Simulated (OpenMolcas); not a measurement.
# A workflow on HOI (hypoiodous acid)

Wanted: a single-point energy (singlet HOI, HF/ANO-RCC-MB), then the energy (singlet HOI, CASSCF(4,4)/ANO-RCC-VDZP), then a single-point energy (singlet HOI, CASPT2(4,4)/ANO-RCC-VDZP), then a single-point energy (triplet HOI, CASPT2(4,4)/ANO-RCC-VDZP) of HIO. 

The results are computed with OpenMolcas 26.06.

### Step 1. The structure to begin with

HOI has 3 atoms, charge 0, and is taken as a singlet. SMILES: `OI`. The shape is that of a GFN2-xTB optimisation.

Bond lengths: O1–I2 1.964 Å, O1–H3 0.960 Å. Angles: I2–O1–H3 107.4°.

### Step 2. A single-point energy at HF/ANO-RCC-MB (DKH2) (run 1)

Input file step1.input:

```
* HIO Hartree-Fock

&GATEWAY
 Coord
 3
 bohr
 O     -0.69800814    -0.86112930    -0.46948356
 I      2.36321590     0.23555436     1.31972803
 H     -1.66520776     0.62557494    -0.85024448
 Basis
 ANO-RCC-MB
 Group
 NoSym

&SEWARD

&SCF
 PrOrbitals
 0
```

Command:

```console
$ export MOLCAS_MEM=1860
$ pymolcas step1.input > step1.log
```

The program printed:

```text
--- Start Module: gateway ---
[...]
--- Stop Module: gateway /rc=_RC_ALL_IS_WELL_ ---
--- Start Module: seward ---
[...]
      Basis functions           33
--- Stop Module: seward /rc=_RC_ALL_IS_WELL_ ---
[...]
--- Start Module: scf ---
[...]
       Convergence after   9 Iterations
[...]
::    Total SCF energy                              -7186.2258688375
[...]
      Total spin, S                                     0.0000000000
[...]
      Total electronic charge=   62.000000
      Total            charge=   -0.000000
[...]
      Dipole Moment (debye):
      Origin of the operator (angstrom)=    1.0556    0.0616    0.5851
                   X=  2.4517E-02               Y=  1.8702E+00               Z=  2.0171E-01           Total=  1.8812E+00
      Quadrupole Moment (debye*angstrom):
[...]
--- Stop Module: scf /rc=_RC_ALL_IS_WELL_ ---
[...]
```

Wall time 3.3 s (1 thread of Arm Neoverse V1, shared host); peak memory 0.41 GiB.

### Step 3. A single-point energy at CASSCF(4,4)/ANO-RCC-VDZP (DKH2, RICD fitting) (run 2)

Input file step2.inp:

```
* HIO CASSCF

&GATEWAY
 Coord
 3
 bohr
 O     -0.69800814    -0.86112930    -0.46948356
 I      2.36321590     0.23555436     1.31972803
 H     -1.66520776     0.62557494    -0.85024448
 Basis=ANO-RCC-MB
 Group=NoSym

&SEWARD

&RASSCF
 FileOrb=$CurrDir/step1.ScfOrb
 Spin=1
 Nactel=4 0 0
 Inactive=29
 Ras2=4
 OrbListing=Nothing
>>> COPY $Project.RunFile RUNFIL1
>>> COPY $Project.RasOrb INPORB

&GATEWAY
 Coord
 3
 bohr
 O     -0.69800814    -0.86112930    -0.46948356
 I      2.36321590     0.23555436     1.31972803
 H     -1.66520776     0.62557494    -0.85024448
 Basis=ANO-RCC-VDZP
 Group=NoSym
 RICD

&SEWARD
>>> COPY $Project.RunFile RUNFIL2

&EXPBAS

&RASSCF
 FileOrb=$Project.ExpOrb
 Spin=1
 Nactel=4 0 0
 Inactive=29
 Ras2=4
 OrbListing=Nothing
```

Command:

```console
$ export MOLCAS_MEM=1860
$ pymolcas step2.inp > step2.log
```

The program printed:

```text
--- Start Module: gateway ---
[...]
--- Stop Module: gateway /rc=_RC_ALL_IS_WELL_ ---
[...]
      Basis functions           33
[...]
      Number of active orbitals                  4
[...]
      Spin quantum number                      0.0
[...]
      Active orbitals                            4
[...]
      Number of CSFs                            20
[...]
      Number of root(s) required                 1
[...]
      Convergence after 47 iterations
[...]
      printout of CI-coefficients larger than  0.05 for root  1
      energy=   -7186.283727
      conf/sym  1111     Coeff  Weight
             1  2200  -0.97445 0.94956
             8  2002   0.09357 0.00876
            10  udud   0.05434 0.00295
            12  0220   0.18797 0.03533
      Natural orbitals and occupation numbers for root  1
      sym 1:   1.922697   1.975309   0.077267   0.024727
      ************************************************************************************************************************
      *                                                    Final results                                                     *
[...]
::    RASSCF root number  1 Total energy:  -7186.28372685
[...]
      Basis functions           62
[...]
--- Start Module: expbas ---
[...]
--- Stop Module: expbas /rc=_RC_ALL_IS_WELL_ ---
--- Start Module: rasscf ---
[...]
      Convergence after 18 iterations
[...]
      Natural orbitals and occupation numbers for root  1
      sym 1:   1.947987   1.975791   0.052163   0.024059
      ************************************************************************************************************************
      *                                                    Final results                                                     *
[...]
::    RASSCF root number  1 Total energy:  -7186.39810534
[...]
      Total electronic charge=   62.000000
      Total            charge=   -0.000000
[...]
      Dipole Moment (debye):
      Origin of the operator (angstrom)=    1.0556    0.0616    0.5851
                   X=  1.0761E-01               Y=  1.5227E+00               Z=  2.1229E-01           Total=  1.5411E+00
      Quadrupole Moment (debye*angstrom):
[...]
--- Stop Module: rasscf /rc=_RC_ALL_IS_WELL_ ---
[...]
```

Wall time 16 s (1 thread of Arm Neoverse V1, shared host); peak memory 0.41 GiB.

Run 3 isn't shown in full; the table further down has it.

### Step 4. The triplet: a single-point energy at CASPT2(4,4)/ANO-RCC-VDZP (DKH2, RICD fitting, ipea shift 0.25 Eh, pt2 variant SS) (run 4)

Input file step4.input:

```
&GATEWAY
  Coord
  3
  angstrom
  O       -0.369370      -0.455690      -0.248440
  I        1.250560       0.124650       0.698370
  H       -0.881190       0.331040      -0.449930
  Basis=ANO-RCC-VDZP
  Group=NoSym
  RICD

&SEWARD

&RASSCF
  FileOrb=$CurrDir/step2.RasOrb
  Spin=3
  Nactel=4 0 0
  Inactive=29
  Ras2=4
  OrbListing=Nothing

&CASPT2
  Imaginary=0.2
```

Command:

```console
$ export MOLCAS_MEM=1860
$ pymolcas step4.input > step4.log
```

The program printed:

```text
--- Start Module: gateway ---
[...]
--- Stop Module: gateway /rc=_RC_ALL_IS_WELL_ ---
[...]
      Basis functions           62
[...]
--- Start Module: rasscf ---
[...]
      Number of active orbitals                  4
[...]
      Spin quantum number                      1.0
[...]
      Active orbitals                            4
[...]
      Number of CSFs                            15
[...]
      Number of root(s) required                 1
[...]
      Convergence after 33 iterations
[...]
      printout of CI-coefficients larger than  0.05 for root  1
      energy=   -7186.251838
      conf/sym  1111     Coeff  Weight
             3  u2u0   0.99491 0.98984
            13  u0u2   0.09690 0.00939
      Natural orbitals and occupation numbers for root  1
      sym 1:   1.000123   1.980347   0.999608   0.019922
      ************************************************************************************************************************
      *                                                    Final results                                                     *
[...]
::    RASSCF root number  1 Total energy:  -7186.25183783
[...]
      Total electronic charge=   62.000000
      Total            charge=   -0.000000
[...]
      Dipole Moment (debye):
      Origin of the operator (angstrom)=    1.0556    0.0616    0.5851
                   X=  8.5045E-01               Y=  1.7512E+00               Z=  6.4269E-01           Total=  2.0501E+00
      Quadrupole Moment (debye*angstrom):
[...]
--- Stop Module: rasscf /rc=_RC_ALL_IS_WELL_ ---
[...]
--- Start Module: caspt2 ---
[...]
      E2 (Variational):          -0.6290312790
      Total energy:           -7186.8808691110
[...]
      Reference weight:           0.87012
[...]
::    CASPT2 Root  1     Total energy:  -7186.88086911
[...]
--- Stop Module: caspt2 /rc=_RC_ALL_IS_WELL_ ---
[...]
```

Wall time 14 s (1 thread of Arm Neoverse V1, shared host); peak memory 0.37 GiB.

### Step 5. Overview of the runs

```csv
run,level,integral approximation,active rule,partner,energy (Eh),dipole moment (D) of the reference,wall time
1,HF/ANO-RCC-MB (DKH2),none,–,base,-7186.225869,1.88,3.3 s
2,"CASSCF(4,4)/ANO-RCC-VDZP (DKH2, RICD fitting)",RICD,frontier window,base,-7186.398105,1.54,16 s
3,"CASPT2(4,4)/ANO-RCC-VDZP (DKH2, RICD fitting, ipea shift 0.25 Eh, pt2 variant SS)",RICD,frontier window,base,-7186.985836,1.54,11 s
4,"CASPT2(4,4)/ANO-RCC-VDZP (DKH2, RICD fitting, ipea shift 0.25 Eh, pt2 variant SS)",RICD,frontier window,triplet,-7186.880869,2.05,14 s
```

### Step 6. Results

```
                                        quantity           value
                           triplet: total energy  -7186.88087 Eh
         triplet: dipole moment (CASSCF density)          2.05 D
vertical energy of the triplet above the singlet        2.856 eV
```

What this shows: At this shape the triplet lies 2.86 eV (66 kcal/mol) above the singlet. In run 1 the basis is minimal, so the values are rough. All runs together took 44 s, the longest 16 s.
